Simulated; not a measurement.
# SiTe2: the cost of one run

Method: DFT PBE+D3(BJ), scalar-relativistic, plane waves, PAW.

## (1) Starting point

Symmetry: P-3m1, No. 164, trigonal system. The conventional cell has a = 3.740 Å, b = 3.740 Å, c = 13.733 Å, α = 90.00°, β = 90.00°, γ = 120.00°. Si (site symmetry 3m) is surrounded by 6 Te at 2.71 Å. Te (site symmetry 3m) has 3 Si at 2.71 Å in its first shell of neighbours.

Coordinates:

```
Si Te
1.0
     3.73993    0.00000    0.00000
    -1.86996    3.23887    0.00000
     0.00000    0.00000   13.73317
Si Te
2 4
Cartesian
  1.8700 1.0796 10.4484
  0.0000 2.1592 3.2848
  0.0000 2.1592 12.0794
  0.0000 0.0000 8.8127
  1.8700 1.0796 1.6537
  0.0000 0.0000 4.9205
```

The start is the relaxed end of an invented cell (made as: sheets of the Te2Ir type stacked in turn (P-3m1, No. 164)), taken up again for a closer look.

## (2) The guess as it stands, on a coarse mesh

File input.yaml:

```yaml
crystal:
  lattice:
    - [3.7399263, 0.0, 0.0]
    - [-1.8699631, 3.2388712, 0.0]
    - [0.0, 0.0, 13.7331749]
  atoms:
    - { symbol: Si, position: [0.6666667, 0.3333333, 0.760814] }
    - { symbol: Si, position: [0.3333333, 0.6666667, 0.239186] }
    - { symbol: Te, position: [0.3333333, 0.6666667, 0.879581] }
    - { symbol: Te, position: [0.0, 0.0, 0.641707] }
    - { symbol: Te, position: [0.6666667, 0.3333333, 0.120419] }
    - { symbol: Te, position: [0.0, 0.0, 0.358293] }
basis:
  ecutwfc: 420
kpoints:
  mp_grid: { grid: [6, 6, 2] }
hamiltonian:
  xc: pbe
  dispersion: d3bj
scf:
  occupations: { method: gaussian, width: 0.1 }
  lower_state_search: "off"
output:
  forces: true
  stress: true
  eigenvalues: true
```

On the command line:

```sh
> dft run input.yaml --threads 4 --pin off --max-ram 8192MiB --backend cpu --events-out ev --progress --plain --runs-dir out
```

**Question.** How long does this run take on 4 threads of Intel Xeon 6975P-C (Granite Rapids), shared host, and how much memory does it need?

About 1.2 s, with a peak of 0.56 GiB.
